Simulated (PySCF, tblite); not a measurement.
**C₄H₁₁BF₂N₂: geometry, infrared bands and NMR shifts**

What infrared bands and NMR shifts should C₄H₁₁BF₂N₂ (`C=C([B@@H-]([NH3+])NC)C(F)F`) show?

Computed with tblite 0.8.0 and PySCF 2.14.0, with density-fitted response routines of our own, on a single molecule in the gas phase. Atoms count from 0, in the outputs and in this text.

**1. Starting geometry**

20 atoms, charge 0, multiplicity 1; geometry from: force field or distance geometry start.

Bonds of the start (Å): C0–C1 1.34, C1–B2 1.61, B2–N3 1.55, B2–N4 1.55, N4–C5 1.46, C1–C6 1.50, C6–F7 1.38, C6–F8 1.38, C0–H9 1.08, C0–H10 1.10, B2–H11 1.20, N3–H12 1.04, N3–H13 1.05, N3–H14 1.04, N4–H15 1.04, C5–H16 1.12, C5–H17 1.12, C5–H18 1.10, C6–H19 1.10.

**2. Relaxing the molecule with GFN2-xTB**

The job: settings as JSON, then the geometry in Å.

```
{"job": {"kind": "relax", "xc": "GFN2-xTB", "basis": "xTB"}, "charge": 0, "multiplicity": 1}
C     -1.638200     0.098000     1.411200
C     -1.243200    -0.217100     0.164900
B      0.245300     0.168400    -0.307900
N      0.390000     1.715000    -0.331200
N      1.284100    -0.468200     0.644800
C      2.623200    -0.439600     0.051900
C     -2.172000    -0.956600    -0.754500
F     -2.518200    -2.169400    -0.185300
F     -3.308600    -0.209800    -0.960800
H     -0.998300     0.626500     2.106900
H     -2.646600    -0.163400     1.752100
H      0.398100    -0.238300    -1.421200
H     -0.469600     2.152500    -0.718200
H      0.540300     2.064200     0.646000
H      1.206500     1.984300    -0.911100
H      1.025700    -1.471600     0.780400
H      2.981000     0.610300    -0.068300
H      3.333900    -0.953300     0.743400
H      2.654700    -0.967200    -0.917100
H     -1.693300    -1.154000    -1.729000
```

Started as:

```sh
OMP_NUM_THREADS=1 python probes_run.py task.json out
```

This one command runs all jobs of the session in turn.

The program printed:

```text
step      E/eV     max force
  0    -834.62048    2.030
  1    -834.80862    1.016
  2    -834.87499    0.699
  3    -834.90502    0.429
  4    -834.92417    0.349
  5    -834.93963    0.330
  6    -834.95651    0.286
  7    -834.97155    0.263
  8    -834.98281    0.247
  9    -834.99211    0.256
 10    -835.00111    0.209
 11    -835.00841    0.177
 12    -835.01313    0.148
 13    -835.01676    0.136
 14    -835.02059    0.148
 15    -835.02456    0.127
 16    -835.02783    0.105
 17    -835.03023    0.131
 18    -835.03224    0.136
 19    -835.03433    0.114
 20    -835.03642    0.100
 21    -835.03802    0.103
 22    -835.03893    0.100
 23    -835.04013    0.091
 24    -835.04124    0.075
 25    -835.04231    0.079
 26    -835.04322    0.078
 27    -835.04414    0.071
 28    -835.04499    0.060
 29    -835.04570    0.053
 30    -835.04634    0.056
 31    -835.04709    0.065
 32    -835.04811    0.090
 33    -835.04939    0.103
 34    -835.05088    0.100
 35    -835.05260    0.089
 36    -835.05470    0.100
 37    -835.05700    0.098
 38    -835.05905    0.117
 39    -835.06089    0.119
 40    -835.06292    0.103
 41    -835.06553    0.119
 42    -835.06910    0.133
 43    -835.07308    0.174
 44    -835.07294    0.589
 45    -835.07668    0.355
 46    -835.08123    0.187
 47    -835.08441    0.142
 48    -835.09042    0.207
 49    -835.09519    0.157
 50    -835.09915    0.159
 51    -835.10204    0.173
 52    -835.10567    0.126
 53    -835.10910    0.137
 54    -835.11055    0.135
 55    -835.11303    0.230
 56    -835.11531    0.094
 57    -835.11770    0.133
 58    -835.11973    0.159
 59    -835.12190    0.148
 60    -835.12466    0.186
 61    -835.12771    0.181
 62    -835.13099    0.152
 63    -835.13432    0.132
 64    -835.13628    0.107
 65    -835.14128    0.110
 66    -835.14255    0.218
 67    -835.14552    0.184
 68    -835.14804    0.134
 69    -835.15209    0.158
 70    -835.15587    0.190
 71    -835.16073    0.166
 72    -835.16447    0.126
 73    -835.16701    0.122
 74    -835.16751    0.174
 75    -835.17023    0.090
 76    -835.17178    0.076
 77    -835.17428    0.088
 78    -835.17550    0.075
 79    -835.17717    0.114
 80    -835.17898    0.103
 81    -835.18071    0.093
 82    -835.18168    0.094
 83    -835.18269    0.081
 84    -835.18361    0.072
 85    -835.18453    0.075
 86    -835.18530    0.074
 87    -835.18588    0.062
 88    -835.18627    0.045
 89    -835.18652    0.041
 90    -835.18677    0.039
 91    -835.18709    0.047
 92    -835.18755    0.051
 93    -835.18810    0.055
 94    -835.18881    0.055
 95    -835.18958    0.068
 96    -835.19048    0.068
 97    -835.19126    0.049
 98    -835.19180    0.120
 99    -835.19230    0.063
100    -835.19285    0.045
101    -835.19342    0.056
102    -835.19389    0.051
103    -835.19465    0.060
104    -835.19540    0.065
105    -835.19615    0.054
106    -835.19672    0.052
107    -835.19715    0.058
108    -835.19755    0.060
109    -835.19799    0.056
110    -835.19845    0.068
111    -835.19879    0.065
112    -835.19929    0.053
113    -835.20041    0.068
114    -835.20140    0.089
115    -835.20318    0.095
116    -835.20479    0.120
117    -835.20683    0.144
118    -835.20868    0.173
119    -835.20968    0.260
120    -835.21264    0.134
121    -835.21510    0.079
122    -835.21754    0.146
123    -835.22048    0.120
124    -835.22125    0.359
125    -835.22561    0.077
126    -835.22706    0.077
127    -835.22839    0.093
128    -835.22908    0.078
129    -835.23004    0.072
130    -835.23074    0.076
131    -835.23145    0.075
132    -835.23224    0.080
133    -835.23328    0.081
134    -835.23473    0.078
135    -835.23652    0.098
136    -835.23816    0.079
137    -835.23912    0.057
138    -835.23963    0.049
139    -835.24018    0.066
140    -835.24097    0.105
141    -835.24219    0.104
142    -835.24351    0.083
143    -835.24449    0.080
144    -835.24551    0.096
145    -835.24662    0.102
146    -835.24793    0.068
147    -835.24883    0.084
148    -835.24984    0.080
149    -835.25091    0.081
150    -835.25208    0.090
151    -835.25308    0.092
152    -835.25423    0.071
153    -835.25534    0.108
154    -835.25652    0.127
155    -835.25763    0.081
156    -835.25885    0.067
157    -835.25971    0.100
158    -835.26026    0.092
159    -835.26098    0.080
160    -835.26196    0.070
161    -835.26263    0.053
162    -835.26319    0.059
163    -835.26372    0.064
164    -835.26424    0.075
165    -835.26483    0.065
166    -835.26548    0.062
167    -835.26602    0.053
168    -835.26665    0.055
169    -835.26705    0.050
170    -835.26746    0.044
171    -835.26766    0.032
172    -835.26789    0.027
173    -835.26803    0.024
174    -835.26821    0.027
175    -835.26833    0.026
176    -835.26846    0.026
177    -835.26859    0.027
178    -835.26871    0.021
179    -835.26879    0.016
180    -835.26883    0.012
181    -835.26886    0.011
182    -835.26888    0.009
```

Relaxation path: (not every step is listed)

```
step  energy from step 0 (eV)  largest force (eV/Å)
   0                   0.0000                2.0297
   1                  -0.1881                1.0158
   2                  -0.2545                0.6995
   3                  -0.2845                0.4292
   4                  -0.3037                0.3492
   5                  -0.3191                0.3296
   6                  -0.3360                0.2861
   7                  -0.3511                0.2632
   8                  -0.3623                0.2474
  24                  -0.4208                0.0746
  40                  -0.4424                0.1032
  56                  -0.4948                0.0939
  72                  -0.5440                0.1255
  88                  -0.5658                0.0450
 104                  -0.5749                0.0653
 120                  -0.5922                0.1338
 136                  -0.6177                0.0792
 152                  -0.6337                0.0711
 168                  -0.6462                0.0552
 177                  -0.6481                0.0269
 178                  -0.6482                0.0214
 179                  -0.6483                0.0161
 180                  -0.6483                0.0119
 181                  -0.6484                0.0114
 182                  -0.6484                0.0088
```

Distances of close pairs at the start and the end, largest changes first:

```
  bond  before (Å)  after (Å)  change (Å)
 B2–N3       1.554      1.890      +0.336
 B2–N4       1.547      1.425      -0.122
N4–H15       1.045      1.007      -0.038
N3–H13       1.049      1.011      -0.037
C5–H16       1.116      1.088      -0.028
N3–H12       1.039      1.012      -0.027
N3–H14       1.037      1.011      -0.026
 N4–C5       1.465      1.439      -0.025
```

The next job starts from the end point, and lists it.

**3. Vibrational analysis with GFN2-xTB**

The job: settings as JSON, then the geometry in Å.

```
{"job": {"kind": "ir", "xc": "GFN2-xTB", "basis": "xTB"}, "charge": 0, "multiplicity": 1}
C     -1.457509    -0.730081     1.520972
C     -1.173056    -0.458109     0.254589
B      0.275561    -0.133192    -0.360818
N      0.147900     1.749592    -0.456089
N      1.399616    -0.413665     0.468542
C      2.773243    -0.479029     0.043450
C     -2.290545    -0.487875    -0.751249
F     -3.528143    -0.660183    -0.213070
F     -2.377824     0.699346    -1.437798
H     -0.689151    -0.743981     2.274899
H     -2.454848    -0.962066     1.863691
H      0.413463    -0.368436    -1.512508
H     -0.625185     1.969878    -1.070979
H     -0.025386     2.115037     0.471025
H      1.015019     2.115395    -0.825937
H      1.307922    -0.425110     1.470856
H      2.804726    -0.541926    -1.042435
H      3.352252     0.403846     0.353445
H      3.273417    -1.362852     0.453565
H     -2.146621    -1.275907    -1.507187
```

The program printed:

```text
mode    cm-1     km/mol
  1      42.9      2.32
  2      45.3      7.45
  3      90.0      1.55
  4     126.7      6.23
  5     131.4      2.47
  6     149.1      1.52
  7     179.7     11.96
  8     200.9     73.83
  9     251.0     32.36
 10     277.4     25.45
 11     312.5     14.75
 12     335.2      4.25
 13     372.0     31.07
 14     471.6     63.94
 15     488.5      4.06
 16     512.9     64.94
 17     579.7     63.25
 18     587.3     18.49
 19     614.8     86.37
 20     728.0     13.93
 21     853.9     18.78
 22     915.7      4.59
 23     929.8     28.30
 24     963.4     42.51
 25     985.8    198.35
 26     989.8     86.59
 27    1040.6    144.35
 28    1076.0     26.80
 29    1111.6     15.37
 30    1120.8    214.06
 31    1123.9     30.37
 32    1182.2     17.75
 33    1248.2     84.19
 34    1252.7     38.36
 35    1275.5     70.71
 36    1406.5    128.50
 37    1426.1     10.24
 38    1429.2     22.94
 39    1491.3      2.33
 40    1504.6     38.65
 41    1508.5     48.40
 42    1514.5      0.26
 43    1692.4      2.91
 44    2504.2    189.67
 45    2847.6    113.66
 46    2877.0     38.85
 47    2927.9     93.69
 48    3024.9     32.83
 49    3078.1     30.05
 50    3115.4     40.40
 51    3438.9     14.37
 52    3470.9     12.44
 53    3480.3     19.07
 54    3486.9      6.65
```

The strongest bands and the atoms that carry them (share of the mass-weighted mode):

```
cm⁻¹  km/mol                                  atoms
 986   198.3                      H11 36 %, C6 27 %
 990    86.6                      C6 30 %, H11 24 %
1041   144.3    C6 31 %, H9 13 %, F7 11 %, H11 10 %
1121   214.1  H12 29 %, H13 26 %, H14 24 %, N3 14 %
1406   128.5   H15 29 %, N4 20 %, H16 15 %, C5 11 %
2504   189.7                               H11 92 %
2848   113.7                               H17 87 %
2928    93.7                               H18 88 %
```

**4. Shielding tensors: PBE0/pcSseg-1**

Same as in step 3 but for these lines:

```diff
@@ -1,2 +1,2 @@
-{"job": {"kind": "ir", "xc": "GFN2-xTB", "basis": "xTB"}, "charge": 0, "multiplicity": 1}
+{"job": {"kind": "nmr", "xc": "PBE0", "basis": "pcSseg-1"}, "charge": 0, "multiplicity": 1}
 C     -1.457509    -0.730081     1.520972
```

Method: GIAO PBE0/pcSseg-1 NMR shielding, non-relativistic, gas phase.

The program printed:

```text
coarse grid: 16552 points
cycle   1  E = -492.3234503416  dE =  9.794e-01  |g| = 8.014e-01  |ddm| = 3.773e+00
cycle   2  E = -492.2519108082  dE =  7.154e-02  |g| = 1.064e+00  |ddm| = 1.390e+00
cycle   3  E = -492.4513483798  dE = -1.994e-01  |g| = 8.846e-02  |ddm| = 8.027e-01
cycle   4  E = -492.4527240465  dE = -1.376e-03  |g| = 4.143e-02  |ddm| = 1.107e-01
cycle   5  E = -492.4530860153  dE = -3.620e-04  |g| = 1.432e-02  |ddm| = 4.534e-02
cycle   6  E = -492.4531323842  dE = -4.637e-05  |g| = 3.738e-03  |ddm| = 1.263e-02
cycle   7  E = -492.4531356256  dE = -3.241e-06  |g| = 1.005e-03  |ddm| = 3.855e-03
final grid: 160328 points
cycle   8  E = -492.5139748971  dE = -7.738e-05  |g| = 1.016e-02  |ddm| = 4.427e-02
cycle   9  E = -492.5139662568  dE =  8.640e-06  |g| = 1.239e-02  |ddm| = 1.969e-02
cycle  10  E = -492.5139985134  dE = -3.226e-05  |g| = 1.195e-03  |ddm| = 1.010e-02
cycle  11  E = -492.5139987483  dE = -2.349e-07  |g| = 3.167e-04  |ddm| = 1.013e-03
cycle  12  E = -492.5139987635  dE = -1.512e-08  |g| = 1.325e-04  |ddm| = 2.905e-04
cycle  13  E = -492.5139987675  dE = -4.068e-09  |g| = 4.380e-05  |ddm| = 1.499e-04
cycle  14  E = -492.5139987680  dE = -4.537e-10  |g| = 1.149e-05  |ddm| = 4.470e-05
converged SCF energy = -492.5139987680

GIAO shielding tensors (ppm)
atom      isotropic    diamagn.    paramagn.     s11        s22        s33       span
  0 C       64.162     253.810    -189.648    -50.667     66.146    177.007    227.674
  1 C       27.052     264.554    -237.502    -96.554     19.455    158.256    254.810
  2 B      101.245     190.895     -89.651     76.828    109.892    117.014     40.186
  3 N      210.593     320.647    -110.054    194.421    217.946    219.413     24.992
  4 N      226.743     322.927     -96.184    207.012    219.815    253.401     46.389
  5 C      149.484     241.542     -92.058    128.376    132.515    187.561     59.185
  6 C       60.821     240.219    -179.397     38.230     63.525     80.709     42.478
  7 F      319.853     469.625    -149.773    217.013    351.223    391.322    174.309
  8 F      311.655     475.812    -164.158    203.699    352.947    378.318    174.620
  9 H       26.239      34.233      -7.994     23.800     24.631     30.285      6.485
 10 H       25.611      30.783      -5.172     23.236     23.813     29.784      6.549
 11 H       28.234      33.075      -4.841     25.628     29.348     29.727      4.098
 12 H       29.037      32.206      -3.168     21.567     27.073     38.473     16.906
 13 H       30.952      33.117      -2.165     26.749     28.381     37.725     10.977
 14 H       29.755      32.131      -2.376     24.296     26.790     38.179     13.883
 15 H       31.159      36.494      -5.334     21.539     32.694     39.245     17.706
 16 H       28.859      29.075      -0.216     25.351     27.343     33.882      8.532
 17 H       28.634      28.195       0.439     23.410     26.682     35.810     12.400
 18 H       28.436      27.306       1.130     23.124     26.347     35.837     12.713
 19 H       25.024      28.181      -3.157     22.361     25.038     27.673      5.312
```

Run time: 35 s. Hardware: 1 thread of Arm Neoverse V2, shared host; peak memory 0.93 GiB.

The references, computed at this level on geometries of the same kind, shield at (ppm): 1H TMS 31.72, 13C TMS 186.9, 19F CFCl3 170.9, 15N NH3 267.7, 11B BF3·OEt2 100.1. Their shielding less the atom's gives the shift. The references are single molecules in the gas phase, so shifts against H2O, NH3, PH3, H3PO4 or CFCl3 are not on the usual liquid scales and can be off by tens of ppm. Atoms listed in one row are averaged.

```
        atoms                                     environment  σ (ppm)  δ (ppm)  δ scaled to CDCl3
           C1                 fully substituted alkene carbon     27.1    159.9              154.1
           C6                    allylic sp3 CH bonded to 2 F     60.8    126.1              121.2
           C0                            terminal =CH2 carbon     64.2    122.8              117.9
           C5                       methyl carbon bonded to N    149.5     37.4               34.6
          H19     hydrogen on an allylic sp3 CH bonded to 2 F    25.02     6.69               6.42
          H10              hydrogen on a terminal =CH2 carbon    25.61     6.11               5.86
           H9              hydrogen on a terminal =CH2 carbon    26.24     5.48               5.27
          H11            hydrogen on a boron bonded to C, 2 N    28.23     3.48                  –
H16, H17, H18         hydrogen on a methyl carbon bonded to N    28.64     3.07               3.00
H12, H13, H14  hydrogen on a donor nitrogen of a Lewis adduct    29.91     1.80                  –
          H15           hydrogen on a nitrogen bonded to C, B    31.16     0.56                  –
           B2                       boron bonded to C, 2 N, H    101.2     -1.2                  –
           N3                donor nitrogen of a Lewis adduct    210.6     57.1                  –
           N4                      nitrogen bonded to C, B, H    226.7     41.0                  –
           F8                         fluorine of a CF2 group    311.7   -140.7                  –
           F7                         fluorine of a CF2 group    319.9   -148.9                  –
```

The scaled column applies a straight-line fit of computed shieldings to shifts measured in CDCl3, and one for carbons that bear F (root-mean-square error 0.16 ppm for H, 1.9 ppm for C).

The run also stored atomic charges by several schemes (e):

```
atoms  Mulliken    IAO  Hirshfeld  ESP fit
   C0     -0.10  -0.30      -0.11    -0.32
   C1     -0.59  -0.14      -0.09    -0.30
   B2      0.45   0.03       0.06     0.45
   N3     -0.40  -0.52      -0.14    -0.76
   N4     -0.59  -0.45      -0.22    -0.65
   C5     -0.09  -0.29      -0.07    -0.17
   C6      0.61   0.44       0.14     0.55
   F7     -0.31  -0.31      -0.11    -0.26
   F8     -0.33  -0.32      -0.11    -0.27
```

Mayer bond orders: C0–C1 2.00, C1–B2 0.78, B2–N3 0.38, B2–N4 1.13, N4–C5 1.00, C1–C6 1.04, C6–F7 0.96, C6–F8 0.89.

**5. Summary of results**

| quantity | value |
| --- | --- |
| strongest single infrared mode (GFN2-xTB) | 1121 cm⁻¹, 214 km/mol |
| zero-point energy (GFN2-xTB) | 98.3 kcal/mol |
| 13C shifts against TMS (PBE0/pcSseg-1) | 159.9, 126.1, 122.8, 37.4 ppm |
| 1H shifts against TMS (PBE0/pcSseg-1, means over atoms taken as alike) | 6.69, 6.11, 5.48, 3.48, 3.07, 1.80, 0.56 ppm |
| 11B shifts against BF3·OEt2 (PBE0/pcSseg-1) | -1.2 ppm |
| 15N shifts against NH3 (PBE0/pcSseg-1) | 57.1, 41.0 ppm |
| 19F shifts against CFCl3 (PBE0/pcSseg-1) | -140.7, -148.9 ppm |

What this shows: Relaxing lowered the energy by 0.648 eV in 182 steps; the close pair that moved most is B2–N3, from 1.554 to 1.890 Å. No mode is imaginary among the 54: a minimum at this level. Unscaled tight-binding wavenumbers are off by several per cent, some by more. Its intensities can rank the bands wrongly. C1 (fully substituted alkene carbon) lies farthest downfield among carbon, at 159.9 ppm; the olefinic region. The most deshielded hydrogen is H19 (hydrogen on an allylic sp3 CH bonded to 2 F), at 6.69 ppm: its carbon carries F, which withdraws density. At PBE0/pcSseg-1: The widest tensor belongs to C1: span 255 ppm, with a paramagnetic part of -238 ppm.
